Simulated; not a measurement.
# ZnGa26P27: the cost of one run

Method: DFT PBE, scalar-relativistic, plane waves, PAW.

8 further runs of the same task are left out: 8 set aside as unsound or not needed.

### 1 Starting point

It takes space group F-43m (No. 216, cubic). Conventional cell: a = 5.505 Å, b = 5.505 Å, c = 5.505 Å, α = 90.00°, β = 90.00°, γ = 90.00°. Ga (site symmetry -43m) is surrounded by 4 P at 2.38 Å. P (site symmetry -43m) is surrounded by 4 Ga at 2.38 Å.

As a file:

```
Ga P
1.0
     0.00000    2.75256    2.75256
     2.75256    0.00000    2.75256
     2.75256    2.75256    0.00000
Ga P
1 1
Direct
  0.00000 0.00000 0.00000
  0.75000 0.75000 0.75000
```

It goes back to an entry of the Materials Project.

This cell was relaxed beforehand with the same method: volume 20.85 Å³/atom, gap on the mesh 1.58 eV.

The host's static dielectric tensor, from an earlier linear-response run, has a mean of 12.85.

The perfect supercell (rows 0 3 0; 0 0 3; 3 0 0 in vectors of this cell) comes from an earlier run at this level (54 atoms, E(σ→0) -122567.6841 eV, gap 1.58 eV on its own mesh).

### 2 Setting up the defect

The atom at (0.333, 0.333, 0.000) of the supercell is replaced. A small random displacement (spread 0.06 Å) lets the symmetry of the site break.

### 3 Relaxing the defect, charge 0

input.yaml reads:

```yaml
crystal:
  lattice:
    - [8.2576754577, 0.0, 8.2576754577]
    - [8.2576754577, 8.2576754577, 0.0]
    - [0.0, 8.2576754577, 8.2576754577]
  atoms:
    - { symbol: Zn, position: [0.3466063712, 0.3280234768, -0.0035195203], spin: 0.2 }
    - { symbol: Ga, position: [0.3333333333, 0.6666666667, 0.0] }
    - { symbol: Ga, position: [0.3333333333, 0.0, 0.0] }
    - { symbol: Ga, position: [0.6666666667, 0.3333333333, 0.0] }
    - { symbol: Ga, position: [0.6666666667, 0.6666666667, 0.0] }
    - { symbol: Ga, position: [0.6666666667, 0.0, 0.0] }
    - { symbol: Ga, position: [0.0, 0.3333333333, 0.0] }
    - { symbol: Ga, position: [0.0, 0.6666666667, 0.0] }
    - { symbol: Ga, position: [0.0, 0.0, 0.0] }
    - { symbol: Ga, position: [0.3333333333, 0.3333333333, 0.3333333333] }
    - { symbol: Ga, position: [0.3333333333, 0.6666666667, 0.3333333333] }
    - { symbol: Ga, position: [0.3333333333, 0.0, 0.3333333333] }
    - { symbol: Ga, position: [0.6666666667, 0.3333333333, 0.3333333333] }
    - { symbol: Ga, position: [0.6666666667, 0.6666666667, 0.3333333333] }
    - { symbol: Ga, position: [0.6666666667, 0.0, 0.3333333333] }
    - { symbol: Ga, position: [0.0, 0.3333333333, 0.3333333333] }
    - { symbol: Ga, position: [0.0, 0.6666666667, 0.3333333333] }
    - { symbol: Ga, position: [0.0, 0.0, 0.3333333333] }
    - { symbol: Ga, position: [0.3333333333, 0.3333333333, 0.6666666667] }
    - { symbol: Ga, position: [0.3333333333, 0.6666666667, 0.6666666667] }
    - { symbol: Ga, position: [0.3333333333, 0.0, 0.6666666667] }
    - { symbol: Ga, position: [0.6666666667, 0.3333333333, 0.6666666667] }
    - { symbol: Ga, position: [0.6666666667, 0.6666666667, 0.6666666667] }
    - { symbol: Ga, position: [0.6666666667, 0.0, 0.6666666667] }
    - { symbol: Ga, position: [0.0, 0.3333333333, 0.6666666667] }
    - { symbol: Ga, position: [0.0, 0.6666666667, 0.6666666667] }
    - { symbol: Ga, position: [0.0, 0.0, 0.6666666667] }
    - { symbol: P, position: [0.2475236598, 0.2525135934, 0.2466128363], spin: 0.2 }
    - { symbol: P, position: [0.25, 0.5833333333, 0.25] }
    - { symbol: P, position: [0.25, 0.9166666667, 0.25] }
    - { symbol: P, position: [0.5833333333, 0.25, 0.25] }
    - { symbol: P, position: [0.5833333333, 0.5833333333, 0.25] }
    - { symbol: P, position: [0.5833333333, 0.9166666667, 0.25] }
    - { symbol: P, position: [0.9166666667, 0.25, 0.25] }
    - { symbol: P, position: [0.9166666667, 0.5833333333, 0.25] }
    - { symbol: P, position: [0.9166666667, 0.9166666667, 0.25] }
    - { symbol: P, position: [0.25, 0.25, 0.5833333333] }
    - { symbol: P, position: [0.25, 0.5833333333, 0.5833333333] }
    - { symbol: P, position: [0.25, 0.9166666667, 0.5833333333] }
    - { symbol: P, position: [0.5833333333, 0.25, 0.5833333333] }
    - { symbol: P, position: [0.5833333333, 0.5833333333, 0.5833333333] }
    - { symbol: P, position: [0.5833333333, 0.9166666667, 0.5833333333] }
    - { symbol: P, position: [0.9166666667, 0.25, 0.5833333333] }
    - { symbol: P, position: [0.9166666667, 0.5833333333, 0.5833333333] }
    - { symbol: P, position: [0.9166666667, 0.9166666667, 0.5833333333] }
    - { symbol: P, position: [0.2643215824, 0.2565449635, 0.9057779414], spin: 0.2 }
    - { symbol: P, position: [0.2550747376, 0.5816952953, 0.9133534865], spin: 0.2 }
    - { symbol: P, position: [0.25, 0.9166666667, 0.9166666667] }
    - { symbol: P, position: [0.5688428154, 0.2521330284, 0.9200059495], spin: 0.2 }
    - { symbol: P, position: [0.5833333333, 0.5833333333, 0.9166666667] }
    - { symbol: P, position: [0.5833333333, 0.9166666667, 0.9166666667] }
    - { symbol: P, position: [0.9166666667, 0.25, 0.9166666667] }
    - { symbol: P, position: [0.9166666667, 0.5833333333, 0.9166666667] }
    - { symbol: P, position: [0.9166666667, 0.9166666667, 0.9166666667] }
  host:
    lattice:
      - [0.0, 2.7525584859, 2.7525584859]
      - [2.7525584859, 0.0, 2.7525584859]
      - [2.7525584859, 2.7525584859, 0.0]
    atoms:
      - { symbol: Ga, position: [0.0, 0.0, 0.0] }
      - { symbol: P, position: [0.75, 0.75, 0.75] }
basis:
  ecutwfc: 420
  xc_grid: 2
kpoints:
  mp_grid: { grid: [2, 2, 2], shift: [0.0, 0.0, 0.0] }
hamiltonian:
  xc: pbe
scf:
  occupations: { method: gaussian, width: 0.01 }
output:
  forces: true
  stress: false
  eigenvalues: true
  populations: true
  charged_corrections:
    defect_position: [0.33333333, 0.33333333, 0.0]
    epsilon: [[12.8536, 0.0, 0.0], [0.0, 12.8536, 0.0], [0.0, 0.0, 12.8536]]
  write_density: true
  write_potential: true
  elf: true
  volumetric_format: npy
magnetization:
  spin_polarized: true
relax:
  adjacent_minimum: "off"
  f_tol: 0.025
  max_steps: 45
```

Started as:

```console
$ dft run input.yaml --threads 8 --pin off --max-ram 20480MiB --backend cpu --events-out ev --progress --plain --runs-dir out
```

**Question.** How long does this run take on 8 threads of Intel Xeon at 2.50GHz (Skylake/Cascade Lake), shared host, and how much memory does it need?

About 12 min, with a peak of 13 GiB.
